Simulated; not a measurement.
# BeBr3: a trial structure relaxed

Where does BeBr3 go from the start given, TiAl3 (D0_22) type (I4/mmm, No. 139)?

Computed with an electronic-structure code (DFT PBE, scalar-relativistic, plane waves, PAW, unless a step's input says otherwise).

**1. The starting structure**

It takes space group I4/mmm (No. 139, tetragonal). Conventional cell: a = 4.428 Å, b = 4.428 Å, c = 9.890 Å, α = 90.00°, β = 90.00°, γ = 90.00°. Be (site symmetry 4/mmm) is surrounded by 12 Br at 3.13 to 3.32 Å. Br (site symmetry -4m2) has 8 Br at 3.13 to 3.32 Å and 4 Be at 3.32 Å as nearest neighbours.

Coordinates:

```
CELL_PARAMETERS angstrom
-2.21385 2.21385 4.94522
2.21385 -2.21385 4.94522
2.21385 2.21385 -4.94522
ATOMIC_POSITIONS crystal
Be 0.00000 0.00000 0.00000
Br 0.50000 0.50000 0.00000
Br 0.25000 0.75000 0.50000
Br 0.75000 0.25000 0.50000
```

This is candidate A: TiAl3 (D0_22) type (I4/mmm, No. 139).

**2. A first look at the start (candidate A)**

Input file input.yaml:

```yaml
crystal:
  lattice:
    - [-2.213847095, 2.213847095, 4.9452168875]
    - [2.213847095, -2.213847095, 4.9452168875]
    - [2.213847095, 2.213847095, -4.9452168875]
  atoms:
    - { symbol: Be, position: [0.0, 0.0, 0.0] }
    - { symbol: Br, position: [0.5, 0.5, 0.0] }
    - { symbol: Br, position: [0.25, 0.75, 0.5] }
    - { symbol: Br, position: [0.75, 0.25, 0.5] }
basis:
  ecutwfc: 420
kpoints:
  mp_grid: { grid: [6, 6, 6] }
hamiltonian:
  xc: pbe
scf:
  occupations: { method: gaussian, width: 0.1 }
  lower_state_search: "off"
output:
  forces: true
  stress: true
  eigenvalues: true
```

The run is started by

```bash
$ dft run input.yaml --threads 1 --pin off --max-ram 2560MiB --backend cpu --events-out ev --progress --plain --runs-dir out
```

The log of the run (excerpt; [...] marks lines left out):

```text
Warning: RAYON_NUM_THREADS=1 ignored (pool sized by the plan → 1); use --threads N
[...]
Pseudopotentials: kind: paw
Pseudopotential: Be, paw, valence charge 2, recommended cutoff 420 eV (normal), Be.paw
Pseudopotential: Br, paw, valence charge 7, recommended cutoff 420 eV (normal), Br.paw
Functional definition: PBE
[...]
Crystal: 4 atoms, lattice volume = 96.948 Å³
Basis set: ecut = 420 eV, 1897 PW (Γ), exchange–correlation on 80×80×80 points (8 copies of the dense FFT grid, shifted against one another)
Bands: 16, of which v1, the nominal top of the filled ones, is band 12 counted from 1 (11 counted from 0)
Symmetry: 16 space group operations
Space group: I4/mmm (ITA 139), of the structure as read, at distance tolerance 4.6e-5 Å
[...]
E sigma→0 (E₀):  -8439.295258 eV
Entropy (-TS):   -0.023075 eV (-5.769 meV/atom)
Fermi energy:    4.254772 eV
[...]
--- Forces (eV/Å), atoms counted from 1 ---
  atom   1  Be     0.00000000     0.00000000    -0.00000000
  atom   2  Br    -0.00000000     0.00000000     0.00000000
  atom   3  Br     0.00000000     0.00000000    -0.00000000
  atom   4  Br     0.00000000    -0.00000000     0.00000000
[...]
--- Stress (GPa, compression-positive) ---
       -3.233423       0.000000      -0.000000
        0.000000      -3.233423      -0.000000
       -0.000000      -0.000000       3.253876
  P = ⅓ Tr σ = -1.0710 GPa (-10.710 kbar)
--- Band table (eV; the first three rows and the last of 30) ---
  k-point 0: bands = ["-11.2295", "-9.4396", "-9.1907", "-0.1973", "0.6828", "0.6828", "1.8383", "1.8383", "2.6007", "3.1419", "3.9443", "4.2036", "4.2036", "8.0334", "8.7116", "8.7116"]
[...]
```

Run time: 3.1 s. Hardware: 1 thread of Intel Xeon Platinum 8259CL at 2.50GHz (Skylake/Cascade Lake), shared host; peak memory 0.42 GiB.

Read-out: pressure -1.1 GPa, largest force 0.00 eV/Å, gap on this mesh none (metal). The gap decides the next run's mesh: 14×14×14 points.

**3. The relaxation (candidate A)**

input.yaml: that of step 2 with these lines changed.

```diff
@@ -13,3 +13,3 @@
 kpoints:
-  mp_grid: { grid: [6, 6, 6] }
+  mp_grid: { grid: [14, 14, 14] }
 hamiltonian:
@@ -18,3 +18,2 @@
   occupations: { method: gaussian, width: 0.1 }
-  lower_state_search: "off"
 output:
@@ -23 +22,6 @@
   eigenvalues: true
+relax:
+  adjacent_minimum: "off"
+  f_tol: 0.01
+  max_steps: 80
+  cell: { stress_tol: 0.05 }
```

The run is started by

```bash
$ dft run input.yaml --threads 1 --pin off --max-ram 2560MiB --backend cpu --events-out ev --progress --plain --runs-dir out
```

The log of the run:

```text
Warning: RAYON_NUM_THREADS=1 ignored (pool sized by the plan → 1); use --threads N
Engine: dft, x86_64-unknown-linux-gnu
Pseudopotentials: kind: paw
Pseudopotential: Be, paw, valence charge 2, recommended cutoff 420 eV (normal), Be.paw
Pseudopotential: Br, paw, valence charge 7, recommended cutoff 420 eV (normal), Br.paw
Functional definition: PBE
  parameter kappa = 0.804
  parameter beta = 0.06672455060314922
  exchange = pbe_x(kappa = kappa, mu = beta*pi^2/3)
  correlation = pbe_c(beta = beta)
Crystal: 4 atoms, lattice volume = 96.948 Å³
Basis set: ecut = 420 eV, 1897 PW (Γ), exchange–correlation on 80×80×80 points (8 copies of the dense FFT grid, shifted against one another)
Bands: 16, of which v1, the nominal top of the filled ones, is band 12 counted from 1 (11 counted from 0)
Symmetry: 16 space group operations
Space group: I4/mmm (ITA 139), of the structure as read, at distance tolerance 4.6e-5 Å
k-points: 244 of 2744
Non-local potential: Be, projectors of the file, l = 0: 2, l = 1: 2, l = 2: 1
Non-local potential: Br, projectors of the file, l = 0: 2, l = 1: 2, l = 2: 2
PAW form: soft (Blöchl's): semilocal exchange-correlation on the pseudo side does not see the compensation charge
PAW one-centre angular grid: Be, 110 points (default); XC on 64 Gauss nodes
PAW one-centre angular grid: Br, 110 points (default); XC on 64 Gauss nodes
Initial density: superposition of atomic densities (neutral atoms: chi_scale 0, normalization atom), corrected by the library's trained network
Initial wavefunctions: pseudopotential atomic-orbital guess
Functional: x = pbe(κ = 0.804, μ = 0.2195149727645171), c = pbe(β = 0.06672455060314922)
SCF iter   1: F=—  HF=-8439.323110 eV  |F-HF|=—  |Δ(HF+E_count)|=         —  Δρ=5.69e-3  dr2=5.56e-2  ethr=1.77e-3  ⟨swp⟩=8.0  Hψ=24181  notcnv=0
preconditioner: auto → Kerker (q_TF=auto, 2.147 Å⁻¹)  [metal: Δε(μ)=0.001 eV  Ē_g=8.183 eV  σ=0.100 eV  W_gap=0.01  n_scr=14 (ndim 8)  ℏωp=18.1 eV  f_vac=0.000  D(μ)=3.80/eV (n_scr^D=32)]
SCF iter   2: F=—  HF=-8439.313039 eV  |F-HF|=—  |Δ(HF+E_count)|=   1.01e-2  Δρ=2.26e-3  dr2=7.87e-3  ethr=2.42e-4  ⟨swp⟩=1.0  Hψ=5857  notcnv=0
SCF iter   3: F=—  HF=-8439.311951 eV  |F-HF|=—  |Δ(HF+E_count)|=   1.09e-3  Δρ=6.35e-4  dr2=8.60e-4  ethr=3.42e-5  ⟨swp⟩=2.0  Hψ=5701  notcnv=0
SCF iter   4: F=—  HF=-8439.311892 eV  |F-HF|=—  |Δ(HF+E_count)|=   5.83e-5  Δρ=1.86e-4  dr2=5.68e-5  ethr=3.74e-6  ⟨swp⟩=2.2  Hψ=6311  notcnv=0
SCF iter   5: F=—  HF=-8439.311875 eV  |F-HF|=—  |Δ(HF+E_count)|=   1.79e-5  Δρ=4.47e-5  dr2=3.64e-6  ethr=2.47e-7  ⟨swp⟩=1.5  Hψ=4795  notcnv=0
SCF iter   6: F=—  HF=-8439.311875 eV  |F-HF|=—  |Δ(HF+E_count)|=   2.42e-7  Δρ=9.90e-6  dr2=1.83e-7  ethr=1.58e-8  ⟨swp⟩=2.4  Hψ=6315  notcnv=0
SCF iter   7: F=-8439.311875 eV  HF=-8439.311875 eV  |F-HF|=5.02e-10  |Δ(HF+E_count)|=   1.21e-8  Δρ=2.81e-6  dr2=1.18e-8  ethr=4.35e-10  ⟨swp⟩=5.6  Hψ=18157  notcnv=0
SCF 1 converged in 7 iterations: F = -8439.311875 eV  dr2 = 1.18e-8
relax step   1: F+E_penalty+E_count = -8439.31187478 eV  Δ(F+E_penalty+E_count) = +0.000e0 eV  max|allowed force component| = 6.418e-17 eV/Å  Δτ_max = 0.0000 Å  P = -1.067 GPa  Ω = 96.948 Å³  (7 SCF iters, dr2 threshold 1.00e-7 eV, accepted)
Crystal: 4 atoms, lattice volume = 93.724 Å³
Basis set: ecut = 420 eV, 1785 PW (Γ), exchange–correlation on 80×80×80 points (8 copies of the dense FFT grid, shifted against one another)
Initial density: handed on by an earlier stage of this run
Initial wavefunctions: those handed on with the density
iter 1 solved again at ethr=4.89e-4 eV; its pass at ethr=3.10e-3 eV (dr2=1.13e-1 eV) is discarded
SCF iter   1: F=—  HF=-8439.640518 eV  |F-HF|=—  |Δ(HF+E_count)|=         —  Δρ=7.04e-3  dr2=1.11e-1  ethr=4.89e-4  ⟨swp⟩=1.0  Hψ=29638  notcnv=0
preconditioner: auto → Kerker (q_TF=auto, 2.159 Å⁻¹)  [metal: Δε(μ)=0.007 eV  Ē_g=8.341 eV  σ=0.100 eV  W_gap=0.04  n_scr=14 (ndim 8)  ℏωp=18.4 eV  f_vac=0.000  D(μ)=2.05/eV (n_scr^D=10)]
SCF iter   2: F=—  HF=-8439.623673 eV  |F-HF|=—  |Δ(HF+E_count)|=   1.68e-2  Δρ=3.10e-3  dr2=1.82e-2  ethr=4.83e-4  ⟨swp⟩=1.1  Hψ=3919  notcnv=0
SCF iter   3: F=—  HF=-8439.620157 eV  |F-HF|=—  |Δ(HF+E_count)|=   3.52e-3  Δρ=8.62e-4  dr2=1.69e-3  ethr=7.90e-5  ⟨swp⟩=1.0  Hψ=3993  notcnv=0
SCF iter   4: F=—  HF=-8439.619803 eV  |F-HF|=—  |Δ(HF+E_count)|=   3.53e-4  Δρ=2.88e-4  dr2=1.10e-4  ethr=7.36e-6  ⟨swp⟩=2.7  Hψ=6970  notcnv=0
SCF iter   5: F=—  HF=-8439.619806 eV  |F-HF|=—  |Δ(HF+E_count)|=   2.47e-6  Δρ=6.70e-5  dr2=6.96e-6  ethr=4.79e-7  ⟨swp⟩=2.2  Hψ=6752  notcnv=0
SCF iter   6: F=—  HF=-8439.619807 eV  |F-HF|=—  |Δ(HF+E_count)|=   1.16e-6  Δρ=2.42e-5  dr2=8.47e-7  ethr=3.02e-8  ⟨swp⟩=2.2  Hψ=6399  notcnv=0
SCF iter   7: F=-8439.619807 eV  HF=-8439.619807 eV  |F-HF|=6.40e-9  |Δ(HF+E_count)|=   2.77e-7  Δρ=6.28e-6  dr2=2.94e-8  ethr=1.74e-9  ⟨swp⟩=6.8  Hψ=21303  notcnv=0
SCF 2 converged in 7 iterations: F = -8439.619807 eV  dr2 = 2.94e-8
relax step   2: F+E_penalty+E_count = -8439.61980729 eV  Δ(F+E_penalty+E_count) = -3.079e-1 eV  max|allowed force component| = 1.388e-17 eV/Å  Δτ_max = 0.0000 Å  P = +0.047 GPa  Ω = 93.724 Å³  energy of the carried Pulay correction = +2.657e-4 eV  (7 SCF iters, dr2 threshold 4.00e-7 eV, accepted)
Crystal: 4 atoms, lattice volume = 92.049 Å³
Basis set: ecut = 420 eV, 1799 PW (Γ), exchange–correlation on 80×80×80 points (8 copies of the dense FFT grid, shifted against one another)
iter 1 solved again at ethr=2.55e-4 eV; its pass at ethr=3.10e-3 eV (dr2=5.87e-2 eV) is discarded
SCF iter   1: F=—  HF=-8439.940143 eV  |F-HF|=—  |Δ(HF+E_count)|=         —  Δρ=4.72e-3  dr2=5.79e-2  ethr=2.55e-4  ⟨swp⟩=1.1  Hψ=29341  notcnv=0
preconditioner: auto → Kerker (q_TF=auto, 2.165 Å⁻¹)  [metal: Δε(μ)=0.011 eV  Ē_g=8.665 eV  σ=0.100 eV  W_gap=0.06  n_scr=14 (ndim 8)  ℏωp=18.6 eV  f_vac=0.000  D(μ)=1.96/eV (n_scr^D=10)]
SCF iter   2: F=—  HF=-8439.931703 eV  |F-HF|=—  |Δ(HF+E_count)|=   8.44e-3  Δρ=2.24e-3  dr2=1.27e-2  ethr=2.52e-4  ⟨swp⟩=1.0  Hψ=3904  notcnv=0
SCF iter   3: F=—  HF=-8439.929249 eV  |F-HF|=—  |Δ(HF+E_count)|=   2.45e-3  Δρ=5.91e-4  dr2=9.78e-4  ethr=5.51e-5  ⟨swp⟩=1.1  Hψ=3949  notcnv=0
SCF iter   4: F=—  HF=-8439.929034 eV  |F-HF|=—  |Δ(HF+E_count)|=   2.16e-4  Δρ=1.91e-4  dr2=4.20e-5  ethr=4.25e-6  ⟨swp⟩=2.5  Hψ=6405  notcnv=0
SCF iter   5: F=—  HF=-8439.929010 eV  |F-HF|=—  |Δ(HF+E_count)|=   2.31e-5  Δρ=4.58e-5  dr2=3.72e-6  ethr=1.83e-7  ⟨swp⟩=2.3  Hψ=6640  notcnv=0
SCF iter   6: F=-8439.929011 eV  HF=-8439.929011 eV  |F-HF|=1.89e-8  |Δ(HF+E_count)|=   1.00e-6  Δρ=1.46e-5  dr2=3.48e-7  ethr=1.74e-9  ⟨swp⟩=7.1  Hψ=22350  notcnv=0
SCF 3 converged in 6 iterations: F = -8439.929011 eV  dr2 = 3.48e-7
relax step   3: F+E_penalty+E_count = -8439.92901141 eV  Δ(F+E_penalty+E_count) = -3.092e-1 eV  max|allowed force component| = 8.674e-18 eV/Å  Δτ_max = 0.0000 Å  P = +0.958 GPa  Ω = 92.049 Å³  energy of the carried Pulay correction = +4.098e-4 eV  (6 SCF iters, dr2 threshold 4.00e-7 eV, accepted)
[... from here on, the SCF cycles and remarks between the steps are left out ...]
relax step   4: F+E_penalty+E_count = -8440.16202113 eV  Δ(F+E_penalty+E_count) = -2.330e-1 eV  max|allowed force component| = 1.214e-17 eV/Å  Δτ_max = 0.0000 Å  P = +1.073 GPa  Ω = 92.810 Å³  energy of the carried Pulay correction = +3.522e-4 eV  (6 SCF iters, dr2 threshold 4.00e-7 eV, accepted)
relax step   5: F+E_penalty+E_count = -8440.32741390 eV  Δ(F+E_penalty+E_count) = -1.654e-1 eV  max|allowed force component| = 6.072e-18 eV/Å  Δτ_max = 0.0000 Å  P = +1.303 GPa  Ω = 93.745 Å³  energy of the carried Pulay correction = +2.806e-4 eV  (6 SCF iters, dr2 threshold 4.00e-7 eV, accepted)
relax step   6: F+E_penalty+E_count = -8440.43240246 eV  Δ(F+E_penalty+E_count) = -1.050e-1 eV  max|allowed force component| = 3.469e-18 eV/Å  Δτ_max = 0.0000 Å  P = +0.837 GPa  Ω = 96.337 Å³  energy of the carried Pulay correction = +7.684e-5 eV  (5 SCF iters, dr2 threshold 4.00e-7 eV, accepted)
relax step   7: F+E_penalty+E_count = -8440.48085714 eV  Δ(F+E_penalty+E_count) = -4.845e-2 eV  max|allowed force component| = 8.674e-19 eV/Å  Δτ_max = 0.0000 Å  P = +0.174 GPa  Ω = 99.504 Å³  energy of the carried Pulay correction = -1.657e-4 eV  (5 SCF iters, dr2 threshold 4.00e-7 eV, accepted)
relax step   8: F+E_penalty+E_count = -8440.48521968 eV  Δ(F+E_penalty+E_count) = -4.363e-3 eV  max|allowed force component| = 8.674e-18 eV/Å  Δτ_max = 0.0000 Å  P = +0.132 GPa  Ω = 100.368 Å³  energy of the carried Pulay correction = -2.298e-4 eV  (5 SCF iters, dr2 threshold 4.00e-7 eV, accepted)
relax step   9: F+E_penalty+E_count = -8440.48534023 eV  Δ(F+E_penalty+E_count) = -1.206e-4 eV  max|allowed force component| = 2.367e-30 eV/Å  Δτ_max = 0.0000 Å  P = -0.003 GPa  Ω = 100.649 Å³  energy of the carried Pulay correction = -2.512e-4 eV  (5 SCF iters, dr2 threshold 8.16e-8 eV, accepted)
relax step  10: F+E_penalty+E_count = -8440.55606807 eV  Δ(F+E_penalty+E_count) = -7.073e-2 eV  max|allowed force component| = 1.301e-18 eV/Å  Δτ_max = 0.0000 Å  P = +0.766 GPa  Ω = 100.649 Å³  stress off target by 2.15e0 GPa  SCF on the basis re-selected at this cell (its energy is not comparable with the rows above)  (7 SCF iters)
relax step  11: F+E_penalty+E_count = -8440.59284936 eV  Δ(F+E_penalty+E_count) = -3.678e-2 eV  max|allowed force component| = 5.638e-18 eV/Å  Δτ_max = 0.0000 Å  P = +0.487 GPa  Ω = 103.845 Å³  energy of the carried Pulay correction = -2.294e-4 eV  (5 SCF iters, dr2 threshold 4.00e-7 eV, accepted)
relax step  12: F+E_penalty+E_count = -8440.61623770 eV  Δ(F+E_penalty+E_count) = -2.339e-2 eV  max|allowed force component| = 1.301e-18 eV/Å  Δτ_max = 0.0000 Å  P = +0.278 GPa  Ω = 107.355 Å³  energy of the carried Pulay correction = -5.246e-4 eV  (5 SCF iters, dr2 threshold 4.00e-7 eV, accepted)
relax step  13: F+E_penalty+E_count = -8440.62760928 eV  Δ(F+E_penalty+E_count) = -1.137e-2 eV  max|allowed force component| = 2.168e-18 eV/Å  Δτ_max = 0.0000 Å  P = +0.097 GPa  Ω = 111.070 Å³  energy of the carried Pulay correction = -8.911e-4 eV  (5 SCF iters, dr2 threshold 4.00e-7 eV, accepted)
relax step  14: F+E_penalty+E_count = -8440.62962346 eV  Δ(F+E_penalty+E_count) = -2.014e-3 eV  max|allowed force component| = 2.819e-18 eV/Å  Δτ_max = 0.0000 Å  P = +0.024 GPa  Ω = 113.022 Å³  energy of the carried Pulay correction = -1.107e-3 eV  (5 SCF iters, dr2 threshold 1.94e-7 eV, accepted)
relax step  15: F+E_penalty+E_count = -8440.62975152 eV  Δ(F+E_penalty+E_count) = -1.281e-4 eV  max|allowed force component| = 7.589e-19 eV/Å  Δτ_max = 0.0000 Å  P = +0.003 GPa  Ω = 113.809 Å³  energy of the carried Pulay correction = -1.199e-3 eV  (5 SCF iters, dr2 threshold 1.64e-8 eV, accepted)
relax step  16: F+E_penalty+E_count = -8440.63236466 eV  Δ(F+E_penalty+E_count) = -2.613e-3 eV  max|allowed force component| = 1.735e-18 eV/Å  Δτ_max = 0.0000 Å  P = +0.033 GPa  Ω = 113.809 Å³  stress off target by 1.05e-1 GPa  SCF on the basis re-selected at this cell (its energy is not comparable with the rows above)  (6 SCF iters)
relax step  17: F+E_penalty+E_count = -8440.63280307 eV  Δ(F+E_penalty+E_count) = -4.384e-4 eV  max|allowed force component| = 1.843e-18 eV/Å  Δτ_max = 0.0000 Å  P = +0.013 GPa  Ω = 114.904 Å³  energy of the carried Pulay correction = -6.648e-5 eV  (5 SCF iters, dr2 threshold 2.74e-8 eV, accepted)
relax step  18: F+E_penalty+E_count = -8440.63285638 eV  Δ(F+E_penalty+E_count) = -5.330e-5 eV  max|allowed force component| = 7.589e-19 eV/Å  Δτ_max = 0.0000 Å  P = +0.002 GPa  Ω = 115.580 Å³  energy of the carried Pulay correction = -1.092e-4 eV  (7 SCF iters, accepted)
iter 1 solved again at ethr=6.33e-7 eV; its pass at ethr=3.10e-3 eV (dr2=1.45e-4 eV) is discarded
SCF iter   1: F=—  HF=-8440.632923 eV  |F-HF|=—  |Δ(HF+E_count)|=         —  Δρ=7.16e-6  dr2=9.39e-9  ethr=6.33e-7  ⟨swp⟩=3.4  Hψ=36577  notcnv=0
eigensolver tolerance schedule: the retry pair's looser diagonalisation over-reported the residual by 15488.04 of it (diagonalisation noise at an unbounded share of the residual, at the tolerance the schedule requests for it); recorded, not acted on — ethr = c·dr2/N_el stays at c = 1.0e-1
preconditioner: auto → Kerker (q_TF=auto, 2.085 Å⁻¹)  [metal: Δε(μ)=0.008 eV  Ē_g=8.878 eV  σ=0.100 eV  W_gap=0.04  n_scr=20 (ndim 8)  ℏωp=16.3 eV  f_vac=0.000  D(μ)=1.46/eV (n_scr^D=2)]
SCF iter   2: F=—  HF=-8440.632957 eV  |F-HF|=—  |Δ(HF+E_count)|=   3.40e-5  Δρ=4.00e-6  dr2=2.51e-9  ethr=4.08e-11  ⟨swp⟩=3.8  Hψ=10098  notcnv=0
SCF iter   3: F=—  HF=-8440.632957 eV  |F-HF|=—  |Δ(HF+E_count)|=   2.63e-8  Δρ=6.52e-7  dr2=7.87e-11  ethr=1.09e-11  ⟨swp⟩=2.1  Hψ=6374  notcnv=0
SCF iter   4: F=-8440.632957 eV  HF=-8440.632957 eV  |F-HF|=5.46e-12  |Δ(HF+E_count)|=  7.68e-10  Δρ=6.93e-8  dr2=3.54e-12  ethr=1.00e-12  ⟨swp⟩=7.0  Hψ=20704  notcnv=0
SCF 19 converged in 4 iterations: F = -8440.632957 eV  dr2 = 3.54e-12
relax step  19: F+E_penalty+E_count = -8440.63295698 eV  Δ(F+E_penalty+E_count) = -1.006e-4 eV  max|allowed force component| = 1.193e-18 eV/Å  Δτ_max = 0.0000 Å  P = +0.001 GPa  Ω = 115.580 Å³  stress off target by 2.91e-3 GPa  SCF on the basis re-selected at this cell (its energy is not comparable with the rows above)  (4 SCF iters)
basis re-selected at this cell: Δ(F+E_penalty+E_count) = -1.006e-4 eV, ΔP = -0.001 GPa vs the last step (what re-selecting the basis moved, of the pressure what is left beyond the Pulay correction that the steps carried, after the strain that the cell walked since its last selection, with what the two solves' SCF thresholds leave and, on support functions, any second-order correction that the steps lacked; it is no measure of the basis error at this ecutwfc). This SCF's stress stands 2.91e-3 GPa from its target on what of the cell is left free (relax.cell.stress_tol is 5.00e-2 GPa) and its largest allowed force component is 1.19e-18 eV/Å (relax.f_tol is 1.00e-2 eV/Å): within both
SCF converged after 4 iterations
Free energy (F): -8440.632957 eV
Harris-Foulkes:  -8440.632957 eV  (|F-HF|=5.46e-12)
Internal energy: -8440.625654 eV  (E = F + TS)
E sigma→0 (E₀):  -8440.629306 eV
Entropy (-TS):   -0.007303 eV (-1.826 meV/atom)
Fermi energy:    3.574953 eV
--- Per-component energies (eV) ---
  E_band       = -71.201138
  E_kinetic    = 407.771146
  E_local      = -784.393069  (includes V_loc(G=0)·N_el)
  E_nonlocal   = 216.723565
  E_hartree    = 223.918656
  E_xc         = -805.494583
  E_vxc        = -321.835873  (∫ρ·V_xc dr)
  E_paw        = -6800.476993  (= ΣΔE_a)
  E_vpaw       = -37.304219  (= ΣTr[D̂ρ^β])
  E_aug_tail   = -0.000000  (compensation charges beyond the density's cutoff)
  E_ewald      = -898.674376
  E_smearing   = -0.007303  (= −TS)
  E_closure    = 0.000000  (closes the sum)
  Σ components = -8440.632957   (vs F -8440.632957, Δ=0.00e0)
--- Forces (eV/Å), atoms counted from 1 ---
  atom   1  Be     0.00000000     0.00000000     0.00000000
  atom   2  Br     0.00000000     0.00000000     0.00000000
  atom   3  Br     0.00000000     0.00000000     0.00000000
  atom   4  Br     0.00000000     0.00000000     0.00000000
  max |Σ_I F_I| component: 2.17e-18 eV/Å
--- Stress (GPa, compression-positive) ---
       -0.000352       0.000000       0.000000
        0.000000      -0.000352       0.000000
        0.000000       0.000000       0.002915
  P = ⅓ Tr σ = 0.0007 GPa (0.007 kbar)
--- Band table (eV; the first three rows and the last of 244) ---
  k-point 0: bands = ["-13.4461", "-12.3828", "-9.8304", "-1.5369", "-1.5369", "-1.4303", "-0.1707", "-0.1707", "0.4353", "2.0176", "2.4453", "4.3127", "4.3127", "6.5394", "8.4434", "8.4475"]
  k-point 1: bands = ["-13.3787", "-12.3641", "-9.9551", "-1.6473", "-1.3592", "-1.2457", "-0.4275", "-0.2739", "0.4670", "2.3529", "2.4272", "3.6910", "4.3615", "6.4642", "8.2814", "8.5564"]
  k-point 2: bands = ["-13.1817", "-12.3112", "-10.2737", "-1.9329", "-1.1523", "-0.8903", "-0.5435", "-0.4344", "0.5526", "2.1080", "2.2727", "3.3350", "4.5019", "6.2690", "7.0603", "8.5643"]
  k-point 243: bands = ["-13.4415", "-12.3903", "-9.8304", "-1.5423", "-1.5423", "-1.0140", "-0.2616", "-0.1605", "-0.1605", "2.2501", "2.4531", "4.3129", "4.3129", "6.1952", "8.2536", "8.8339"]
--- Relaxed structure (16 steps of the walk, 16 accepted, 3 SCFs on fresh bases) ---
  F+E_penalty+E_count = -8440.63295698 eV   max|allowed force component| = 1.193e-18 eV/Å   (the final SCF, on the basis selected at the relaxed cell)
  cell:  # Å, volume = 115.5803 Å³
    - [-1.9596559672902953, 1.9596559672902956, 7.524268937971664]
    - [1.9596559672902953, -1.9596559672902956, 7.524268937971664]
    - [1.9596559672902953, 1.9596559672902956, -7.524268937971664]
  atoms:
    - { symbol: Be, position: [1.0564066184795045e-33, -1.316826410605942e-34, 1.0064883254446549e-33] }
    - { symbol: Br, position: [0.49999999999999994, 0.49999999999999994, 1.7938822843852245e-33] }
    - { symbol: Br, position: [0.24999999999999997, 0.75, 0.5] }
    - { symbol: Br, position: [0.75, 0.24999999999999997, 0.5] }
```

Wall time 7.2 min (1 thread of Intel Xeon Platinum 8259CL at 2.50GHz (Skylake/Cascade Lake), shared host); peak memory 0.82 GiB.

The steps of the relaxation:

| step | E - E(step 1) (eV/cell) | largest force component (eV/Å) | pressure (GPa) | volume (Å³) |
| --- | --- | --- | --- | --- |
| 1 | 0.0000 | 0.0000 | -1.07 | 96.95 |
| 2 | -0.3079 | 0.0000 | 0.05 | 93.72 |
| 3 | -0.6171 | 0.0000 | 0.96 | 92.05 |
| 4 | -0.8501 | 0.0000 | 1.07 | 92.81 |
| 5 | -1.0155 | 0.0000 | 1.30 | 93.75 |
| 6 | -1.1205 | 0.0000 | 0.84 | 96.34 |
| 7 | -1.1690 | 0.0000 | 0.17 | 99.50 |
| 8 | -1.1733 | 0.0000 | 0.13 | 100.37 |
| 9 | -1.1735 | 0.0000 | 0.00 | 100.65 |
| 10 | -1.2442 | 0.0000 | 0.77 | 100.65 |
| 11 | -1.2810 | 0.0000 | 0.49 | 103.84 |
| 12 | -1.3044 | 0.0000 | 0.28 | 107.36 |
| 13 | -1.3157 | 0.0000 | 0.10 | 111.07 |
| 14 | -1.3177 | 0.0000 | 0.02 | 113.02 |
| 15 | -1.3179 | 0.0000 | 0.00 | 113.81 |
| 16 | -1.3205 | 0.0000 | 0.03 | 113.81 |
| 17 | -1.3209 | 0.0000 | 0.01 | 114.90 |
| 18 | -1.3210 | 0.0000 | 0.00 | 115.58 |
| 19 | -1.3211 | 0.0000 | 0.00 | 115.58 |

Step 1 is the start. Steps 10, 16, 19 each repeat the geometry before them on a plane-wave basis chosen anew, so the energy can jump there without any move.

Lengths and angles in the start's conventional setting:

|  | before | after | change |
| --- | --- | --- | --- |
| a (Å) | 4.428 | 3.919 | -11.5 % |
| b (Å) | 4.428 | 3.919 | -11.5 % |
| c (Å) | 9.890 | 15.049 | +52.2 % |
| volume (Å³/atom) | 24.24 | 28.90 | +19.2 % |
| shortest distance (Å) | 3.131 | 2.771 | -11.5 % |
| space group (0.01 Å) | I4/mmm | I4/mmm | same |

The end holds layers, chains or molecules that no bond joins, and this functional has no dispersion term, so the space between them comes out too large.

The run keeps the 16 symmetry operations of the start, so it could not have lowered the symmetry.

(Part 1 of 3 ends here.)
